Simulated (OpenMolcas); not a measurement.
# A workflow on Ge2SiH8 (SMILES [GeH3][SiH2][GeH3]), part 2 of 3

OpenMolcas 26.06.

## (5) An energy scan at SC-NEVPT2(2,2)/ANO-RCC-VDZP (DKH2, RICD fitting, pt2 variant SC-NEVPT2) (run 4)

step4.input reads:

```
* Ge2H8Si NEVPT2
>>> COPY $CurrDir/step2.RasOrb $Project.RasOrb
>>> ForEach K in (1, 2, 3, 4, 5, 6, 7, 8, 9)

&GATEWAY
 COORD
 $CurrDir/point$K.xyz
 BASIS
 ANO-RCC-VDZP
 GROUP
 NoSym
 RICD

&SEWARD

&RASSCF
 FILEORB
 $Project.RasOrb
 SPIN
 1
 NACTEL
 2 0 0
 INACTIVE
 42
 RAS2
 2
 ORBLISTING
 Nothing

&CASPT2
 SC-NEVPT2
 FROZEN
 23
>>> EndDo
```

Launch:

```bash
$ export MOLCAS_MEM=1860
$ pymolcas step4.input > step4.log
```

The program printed:

```text
--- Start Module: gateway ---

                                              &GATEWAY

                       available to each process: 1.9 GB of memory, 1 thread

++    Symmetry information:
      ---------------------

                    Character Table for C1

                             E
                    a        1  x, y, xy, Rz, z, xz, Ry, yz, Rx, I
--

++    Basis set information:
      ----------------------

      Basis set label: GE.ANO-RCC...5S4P2D.

      Electronic valence basis set:
      ------------------
      Associated Effective Charge  32.000000 au
      Associated Actual Charge     32.000000 au
      Nuclear Model: Point charge

      Shell  nPrim  nBasis  Cartesian Spherical Contaminant
         s      20       5        X
         p      17       4        X
         d      11       2                 X

      Basis set label: SI.ANO-RCC...4S3P1D.

      Electronic valence basis set:
      ------------------
      Associated Effective Charge  14.000000 au
      Associated Actual Charge     14.000000 au
      Nuclear Model: Point charge

      Shell  nPrim  nBasis  Cartesian Spherical Contaminant
         s      17       4        X
         p      12       3        X
         d       5       1                 X

      Basis set label: GE.ANO-RCC...5S4P2D.

      Electronic valence basis set:
      ------------------
      Associated Effective Charge  32.000000 au
      Associated Actual Charge     32.000000 au
      Nuclear Model: Point charge

      Shell  nPrim  nBasis  Cartesian Spherical Contaminant
         s      20       5        X
         p      17       4        X
         d      11       2                 X

      Basis set label: H.ANO-RCC...2S1P.

      Electronic valence basis set:
      ------------------
      Associated Effective Charge   1.000000 au
      Associated Actual Charge      1.000000 au
      Nuclear Model: Point charge

      Shell  nPrim  nBasis  Cartesian Spherical Contaminant
         s       8       2        X
         p       4       1        X
--

++    Molecular structure info:
      -------------------------

                    ************************************************
                    **** Cartesian Coordinates / bohr, angstrom ****
                    ************************************************

     Center  Label                x              y              z                     x              y              z
        1      GE1             -2.315733       2.100209      -1.162429             -1.225433       1.111383      -0.615131
        2      SI2             -0.794252      -1.606456      -0.601122             -0.420300      -0.850100      -0.318100
        3      GE3              3.082521      -1.390649       1.663715              1.631200      -0.735900       0.880400
[... 7 lines of this table left out ...]
       11      H11              4.209932      -4.035888       2.085880              2.227800      -2.135700       1.103800

                    ***************************************
                    *    InterNuclear Distances / bohr    *
                    ***************************************

               1 GE1           2 SI2           3 GE3           4 H4            5 H5            6 H6
    1 GE1      0.000000
    2 SI2      4.045904        0.000000
    3 GE3      7.022416        4.495045        0.000000
    4 H4       2.906524        5.777437        9.615136        0.000000
[... 6 lines of this table left out ...]
   11 H11      9.528248        6.177700        2.906298       11.845082       10.223943       10.223780

               7 H7            8 H8            9 H9           10 H10          11 H11
    7 H7       0.000000
    8 H8       4.558319        0.000000
    9 H9       8.387785        6.990690        0.000000
   10 H10      6.992530        8.387750        4.710517        0.000000
   11 H11      7.012598        7.013795        4.717157        4.717135        0.000000

                    *******************************************
                    *    InterNuclear Distances / angstrom    *
                    *******************************************

               1 GE1           2 SI2           3 GE3           4 H4            5 H5            6 H6
    1 GE1      0.000000
    2 SI2      2.141000        0.000000
    3 GE3      3.716103        2.378675        0.000000
    4 H4       1.538066        3.057288        5.088111        0.000000
[... 6 lines of this table left out ...]
   11 H11      5.042131        3.269098        1.537946        6.268147        5.410278        5.410191

               7 H7            8 H8            9 H9           10 H10          11 H11
    7 H7       0.000000
    8 H8       2.412158        0.000000
    9 H9       4.438625        3.699314        0.000000
   10 H10      3.700288        4.438606        2.492698        0.000000
   11 H11      3.710907        3.711540        2.496212        2.496200        0.000000

                    **************************************
                    *    Valence Bond Angles / degree    *
                    **************************************
                          Atom centers                 Phi
                      4 H4       1 GE1      5 H5       108.49
                      4 H4       1 GE1      6 H6       108.48
                      5 H5       1 GE1      6 H6       108.26
                      7 H7       2 SI2      8 H8       108.20
                      9 H9       3 GE3     10 H10      108.26
                      9 H9       3 GE3     11 H11      108.49
                     10 H10      3 GE3     11 H11      108.48
--

            Nuclear Potential Energy            495.88121909 au

[... 131 lines left out ...]
                                         RASSCF iterations: Energy and convergence statistics
[... 23 lines left out ...]
      conf/sym  11     Coeff  Weight
[... 24 lines left out ...]
      Final state energy(ies):
[... 116 lines left out ...]
      Spin density orbitals for root   1 are written to the SPDORB.1 file
[... 93 lines left out ...]
      Reference energy:       -4488.2302599409
[... 16 lines left out ...]
      Total energy:           -4488.8958830584
[... 305 lines left out ...]
      Convergence after 14 iterations
[... 16 lines left out ...]
      Natural orbitals and occupation numbers for root  1
[... 23 lines left out ...]
::    RASSCF root number  1 Total energy:  -4488.25123884
[... 125 lines left out ...]
 ###    WARNING: User changed nr of frozen orbitals.                         ###
[... 84 lines left out ...]
      Total energy:           -4488.9114139746
[... 15 lines left out ...]
      Reference weight:           0.84794
[... 311 lines left out ...]
      Note: transformation to natural orbitals
[... 12 lines left out ...]
      *                                                    Final results                                                     *
[... 20 lines left out ...]
      Von Neumann Entropy (Root   1) =  0.11010
[... 170 lines left out ...]
      Imaginary shift                            0.00
[... 40 lines left out ...]
      Reference weight:           0.84785
[... 27 lines left out ...]
::    SC-NEVPT2 Root  1     Total energy:  -4488.90376214
[... 300 lines left out ...]
      printout of CI-coefficients larger than  0.05 for root  1
[... 12 lines left out ...]
++    Final optimization conditions:
[... 46 lines left out ...]
      Dipole Moment (debye):
[... 159 lines left out ...]
 Compute H0 matrices for state    1
[... 29 lines left out ...]
  FINAL SC-NEVPT2 RESULT:
[... 230 lines left out ...]
      Nuclear repulsion energy =  410.00855997
[... 91 lines left out ...]
      energy=   -4488.194187
[... 15 lines left out ...]
      RASSCF energy for state  1                  -4488.19418681
[... 125 lines left out ...]
      Natural orbitals for root   1 are written to the RASORB.1 file
[... 92 lines left out ...]
  FINAL PC-NEVPT2 RESULT:
[... 15 lines left out ...]
      Reference energy:       -4488.1941868112
[... 297 lines left out ...]
                                         RASSCF iterations: Energy and convergence statistics
[... 23 lines left out ...]
      conf/sym  11     Coeff  Weight
[... 24 lines left out ...]
      Final state energy(ies):
[... 116 lines left out ...]
      Spin density orbitals for root   1 are written to the SPDORB.1 file
[... 93 lines left out ...]
      Reference energy:       -4488.1695021908
[... 16 lines left out ...]
      Total energy:           -4488.8145277296
[... 305 lines left out ...]
      Convergence after 12 iterations
[... 16 lines left out ...]
      Natural orbitals and occupation numbers for root  1
[... 23 lines left out ...]
::    RASSCF root number  1 Total energy:  -4488.15915026
[... 125 lines left out ...]
 ###    WARNING: User changed nr of frozen orbitals.                         ###
[... 84 lines left out ...]
      Total energy:           -4488.8022287177
[... 15 lines left out ...]
      Reference weight:           0.85025
[... 311 lines left out ...]
      Note: transformation to natural orbitals
[... 12 lines left out ...]
      *                                                    Final results                                                     *
[... 20 lines left out ...]
      Von Neumann Entropy (Root   1) =  0.99345
[... 170 lines left out ...]
      Imaginary shift                            0.00
[... 40 lines left out ...]
      Reference weight:           0.85055
[... 27 lines left out ...]
::    SC-NEVPT2 Root  1     Total energy:  -4488.79896197
[... 301 lines left out ...]
      printout of CI-coefficients larger than  0.05 for root  1
[... 12 lines left out ...]
++    Final optimization conditions:
[... 46 lines left out ...]
      Dipole Moment (debye):
[... 64 lines left out ...]
      NBO located      1.003 non-bonded electrons on atom GE3
      NBO located      0.998 non-bonded electrons on atom GE3
      NBO located      0.998 non-bonded electrons on atom GE3
      NBO located      0.998 non-bonded electrons on atom GE3
      NBO located      1.001 non-bonded electrons on atom GE3
      NBO located      1.000 non-bonded electrons on atom GE3
      NBO located      1.000 non-bonded electrons on atom GE3
      NBO located      1.000 non-bonded electrons on atom GE3
      NBO located      1.000 non-bonded electrons on atom GE3
      NBO located      1.000 non-bonded electrons on atom GE3
      NBO located      1.000 non-bonded electrons on atom GE3
      NBO located      1.000 non-bonded electrons on atom GE3
      The remaining   12.914 electrons are to be considered as diffuse
--

--

      Average orbitals are written to the RASORB file
      Natural orbitals for root   1 are written to the RASORB.1 file
      Spin density orbitals for root   1 are written to the SPDORB.1 file

--- Stop Module: rasscf /rc=_RC_ALL_IS_WELL_ ---
--- Module rasscf spent 3 seconds ---

--- Start Module: caspt2 ---

                                              &CASPT2

                       available to each process: 1.9 GB of memory, 1 thread

 ###############################################################################
 ###    WARNING: User changed nr of frozen orbitals.                         ###
 ###############################################################################

++    Wave function specifications:
      -----------------------------

      Number of closed shell electrons          38
      Number of electrons in active shells       2
      Max number of holes in RAS1 space          0
      Max number of electrons in RAS3 space      0
      Number of inactive orbitals               19
      Number of active orbitals                  2
      Number of secondary orbitals              68
      Spin quantum number                      0.0
      State symmetry                             1
      Number of CSFs                             3
      Number of CASSCF root(s) available         1
      NEVPT2 state passed to geometry opt.       1
      A file JOBMIX will be created
      This is a CASSCF or RASSCF reference function
--

++    Orbital specifications:
      -----------------------

      Symmetry species                           1
                                                 a
      Frozen orbitals                           23
      Inactive orbitals                         19
      Active orbitals                            2
      Secondary orbitals                        68
      Deleted orbitals                           0
      Number of basis functions                112
--

++    NEVPT2 specifications:
      ----------------------

      Type of calculation                        SS-NEVPT2
      Internal contraction for energies          partially and strongly contracted
                                                 (PC-NEVPT2 and SC-NEVPT2)
      Denominator threshold for SC-NEVPT2        1.00E-09
      Fock operator                              state-specific
      0th-order Hamiltonian                      DYALL
      IPEA shift                                 0.00
      Real shift                                 0.00
      Imaginary shift                            0.00
      The input orbitals will be transformed to quasi-canonical
--

--------------------------------------------------------------------------------
 Estimated memory requirements:
  POLY3 :                   250070
  RHS:                     1173164
  SIGMA :                  1141480
  PRPCTL:                        0
 Available workspace:    232483608

++ NEVPT2 computation for group   1

********************************************************************************
 Multi-State initialization phase begins for group   1
--------------------------------------------------------------------------------
********************************************************************************
 Compute H0 matrices for state    1
--------------------------------------------------------------------------------
--------------------------------------------------------------------------------
 H0 matrices have been computed.

********************************************************************************
  NEVPT2 EQUATION SOLUTION
--------------------------------------------------------------------------------

  Total nr of NEVPT2 parameters:
   Before reduction:     1081175
   After  reduction:     1067964

 Variance of |WF0>:       3.7319595204
-----------------------------------------------------------------------------------------------------------------------------

  FINAL PC-NEVPT2 RESULT:

      Reference energy:       -4488.1564739320
      E2 (Non-variational):      -0.6419630577
      E2 (Variational):          -0.6419630577
      Total energy:           -4488.7984369897
      Residual norm:              0.0000000000
      Reference weight:           0.85064

      Contributions to the PC-NEVPT2 correlation energy
      Active & Virtual Only:         -0.0000048893
      One Inactive Excited:          -0.0380100950
      Two Inactive Excited:          -0.6039480734

  FINAL SC-NEVPT2 RESULT:

      Reference energy:       -4488.1564739320
      E2 (Non-variational):      -0.6419627038
      E2 (Variational):          -0.6419627038
      Total energy:           -4488.7984366359
      Residual norm:              0.0000000000
      Reference weight:           0.85064

      Contributions to the SC-NEVPT2 correlation energy
      Active & Virtual only:         -0.0000049285
      One Inactive Excited:          -0.0380097049
      Two Inactive Excited:          -0.6039480704

   (Skip denominator check etc. with SC-NEVPT2 wavefunction)

   (Skipping property calculation,
    use PROP keyword to activate)
--

  Total SC-NEVPT2 energies:
::    SC-NEVPT2 Root  1     Total energy:  -4488.79843664

  A NEW JOBIPH FILE NAMED 'JOBMIX' IS PREPARED.
********************************************************************************
--- Stop Module: caspt2 /rc=_RC_ALL_IS_WELL_ ---
--- Module caspt2 spent 1 second ---

>>> END FOREACH

.##################.
.# Happy landing! #.
.##################.

    Timing: Wall=129.39 User=118.35 System=10.80
```

It took 2.2 min on 1 thread of Intel Xeon 6975P-C (Granite Rapids), shared host; peak memory 0.27 GiB.

The scan, from its lowest point:

```
Si2–Ge1 (Å)  energy (kJ/mol)
      2.141             40.7
      2.379              0.0
      2.617             20.0
      2.973             88.0
      3.449            180.7
      4.044            254.3
      4.757            286.6
      5.709            295.1
      7.136            296.5
```

[end of part 2 of 3]
